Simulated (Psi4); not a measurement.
# GeNH3 (SMILES [NH2][GeH]): MP2/def2-SVP (density fitting, density fitting for correlation, sweep point 6)

Aim: the vertical electron affinity of GeNH3 at MP2/def2-SVP (density fitting, density fitting for correlation, sweep point 6), from 2 runs. 

The calculation is run with Psi4 1.11.

4 further runs of the same task are left out: 4 set aside as unsound or not needed.

## (1) Starting point

The species is GeNH3 (5 atoms), meant as a singlet with charge 0. SMILES: `[NH2][GeH]`. The shape is that of a PBE0-D4/def2-TZVP optimisation. This is one conformer, not always the lowest.

Bond lengths: N1–Ge2 1.816 Å, N1–H3 1.008 Å, N1–H4 1.007 Å, Ge2–H5 1.602 Å. Angles: N1–Ge2–H5 92.6°, Ge2–N1–H3 121.9°, Ge2–N1–H4 125.6°, H3–N1–H4 112.5°.

## (2) A single-point energy at MP2/def2-SVP (density fitting, density fitting for correlation, sweep point 6)

The input, input.dat:

```
memory 1600 MB

molecule system {
  0 1
  N     -0.15892597    -1.13799307     0.18405932
  Ge     1.86856119     1.61269227     0.49095085
  H      0.34128454    -2.83836864     0.87928957
  H     -1.86138023    -1.17181917    -0.66612846
  H     -0.09505322     3.39621579    -0.96621697
  units bohr
  symmetry c1
}

set {
  basis           def2-SVP
  puream          true
  scf_type        df
  num_frozen_docc 10
  d_convergence   1e-08
  e_convergence   1e-08
}

energy_value, wavefunction = energy('mp2', return_wfn=True)
```

Run with:

```bash
psi4 -i input.dat -o output.dat -n 1
```

output.dat:

```text
[...]
  Running in c1 symmetry.
[...]
  Nuclear repulsion =   98.834761047303033
[...]
  Multiplicity = 1
[...]
  Nalpha       = 21
  Nbeta        = 21
[...]
    Number of basis functions: 61
[...]
   @DF-RHF iter   1: -2130.15560563409872   -3.50412e+00   3.39956e-02 ADIIS/DIIS
[...]
   @DF-RHF iter  12: -2131.24434338266747   -4.54747e-13   2.47111e-09 DIIS
[...]
    Orbital Energies [Eh]
    ---------------------
    Doubly Occupied:
       1A   -405.186047     2A    -52.113146     3A    -46.214440
       4A    -46.212789     5A    -46.212156     6A    -15.551662
       7A     -7.170374     8A     -5.149752     9A     -5.145034
      10A     -5.141389    11A     -1.624650    12A     -1.621927
      13A     -1.617360    14A     -1.616933    15A     -1.610812
      16A     -1.110810    17A     -0.681093    18A     -0.658548
      19A     -0.481211    20A     -0.413836    21A     -0.327302
[...]
  @DF-RHF Final Energy: -2131.24434338266747
   => Energetics <=
    Nuclear Repulsion Energy =             98.8347610473030329
    One-Electron Energy =               -3168.4356648929251605
    Two-Electron Energy =                 938.3565604629549171
    Total Energy =                      -2131.2443433826674664
[...]
 Multipole Moments:
 ------------------------------------------------------------------------------------
     Multipole            Electronic (a.u.)      Nuclear  (a.u.)        Total (a.u.)
 ------------------------------------------------------------------------------------
 L = 1.  Multiply by 2.5417464519 to convert [e a0] to [Debye]
 Dipole X            :          4.5953521           -4.9414476           -0.3460955
 Dipole Y            :          3.9038362           -4.3815885           -0.4777523
 Dipole Z            :          1.3035345           -1.3536059           -0.0500713
 Magnitude           :                                                    0.5920612
[...]
```

Wall time 1.8 s (1 thread of Intel Xeon Platinum 8488C (Sapphire Rapids), shared host); peak memory 0.21 GiB.

## (3) The doublet anion at the same level

The input, geh3n.in:

```
memory 1600 MB

molecule {
  -1 2
  N     -0.15892597    -1.13799307     0.18405932
  Ge     1.86856119     1.61269227     0.49095085
  H      0.34128454    -2.83836864     0.87928957
  H     -1.86138023    -1.17181917    -0.66612846
  H     -0.09505322     3.39621579    -0.96621697
  units bohr
  symmetry c1
}

set {
  reference       uhf
  puream          true
  scf_type        df
  num_frozen_docc 10
  d_convergence   1e-08
  e_convergence   1e-08
  maxiter         150
}

energy('mp2/def2-SVP')
```

Run with:

```bash
psi4 geh3n.in geh3n.out -n 1
```

geh3n.out:

```text
[...]
  Running in c1 symmetry.
[...]
  Nuclear repulsion =   98.834761047303033
[...]
  Multiplicity = 2
[...]
  Nalpha       = 22
  Nbeta        = 21
[...]
    Number of basis functions: 61
[...]
   @DF-UHF iter   1: -2129.90280000354323   -3.25131e+00   3.50779e-02 DIIS/ADIIS
[...]
   @DF-UHF iter  15: -2131.20822831736859   -3.63798e-12   7.78864e-09 DIIS
[...]
   @S^2 Observed:                7.656810142E-01
[...]
    Orbital Energies [Eh]
    ---------------------
    Alpha Occupied:
       1A   -404.909081     2A    -51.835484     3A    -45.937785
       4A    -45.935972     5A    -45.935280     6A    -15.309254
       7A     -6.893134     8A     -4.872962     9A     -4.869849
      10A     -4.866265    11A     -1.346460    12A     -1.342835
      13A     -1.342379    14A     -1.338583    15A     -1.337628
      16A     -0.886424    17A     -0.450421    18A     -0.433416
      19A     -0.248478    20A     -0.219986    21A     -0.096936
      22A      0.013481
    Alpha Virtual:
      23A      0.337369    24A      0.407106    25A      0.432435
[...]
  @DF-UHF Final Energy: -2131.20822831736859
   => Energetics <=
    Nuclear Repulsion Energy =             98.8347610473030329
    One-Electron Energy =               -3179.4430723291425238
    Two-Electron Energy =                 949.4000829644711530
    Total Energy =                      -2131.2082283173685937
  UHF NO Occupations:
  HONO-2 :   20  A 1.9993867
  HONO-1 :   21  A 1.9931085
[...]
 Multipole Moments:
 ------------------------------------------------------------------------------------
     Multipole            Electronic (a.u.)      Nuclear  (a.u.)        Total (a.u.)
 ------------------------------------------------------------------------------------
 L = 1.  Multiply by 2.5417464519 to convert [e a0] to [Debye]
 Dipole X            :          4.5243997           -4.9414476           -0.4170478
 Dipole Y            :          3.6370208           -4.3815885           -0.7445677
 Dipole Z            :          1.3371892           -1.3536059           -0.0164166
 Magnitude           :                                                    0.8535686
[...]
```

It took 1.9 s on 1 thread of Intel Xeon Platinum 8488C (Sapphire Rapids), shared host; peak memory 0.21 GiB.

## (4) What came out

At MP2/def2-SVP (density fitting, density fitting for correlation, sweep point 6), 10 core orbitals frozen:

```
                                                                 quantity           value
                                              singlet GeNH3: total energy  -2131.63535 Eh
                       singlet GeNH3: HOMO energy (Hartree–Fock orbitals)        -8.91 eV
                       singlet GeNH3: LUMO energy (Hartree–Fock orbitals)         1.57 eV
                     singlet GeNH3: HOMO–LUMO gap (Hartree–Fock orbitals)        10.47 eV
              singlet GeNH3: correlation energy (10 core orbitals frozen)      -391.0 mEh
                                              doublet anion: total energy  -2131.60070 Eh
doublet anion: HOMO energy (Hartree–Fock orbitals) (highest over α and β)         0.37 eV
 doublet anion: LUMO energy (Hartree–Fock orbitals) (lowest over α and β)         9.09 eV
              doublet anion: correlation energy (10 core orbitals frozen)      -392.5 mEh
                         doublet anion: ⟨S²⟩ of the reference determinant           0.766
                        vertical electron affinity (to the doublet anion)       -0.943 eV
```

The anion lies 0.94 eV (21.7 kcal/mol) above the neutral: the electron isn't bound at this level, and such a value depends on the basis. Without diffuse functions anions come out too high. The HOMO (doublet anion) lies at positive energy, 0.37 eV: the electron is unbound at this level or held by a compact basis; values depend on the basis.
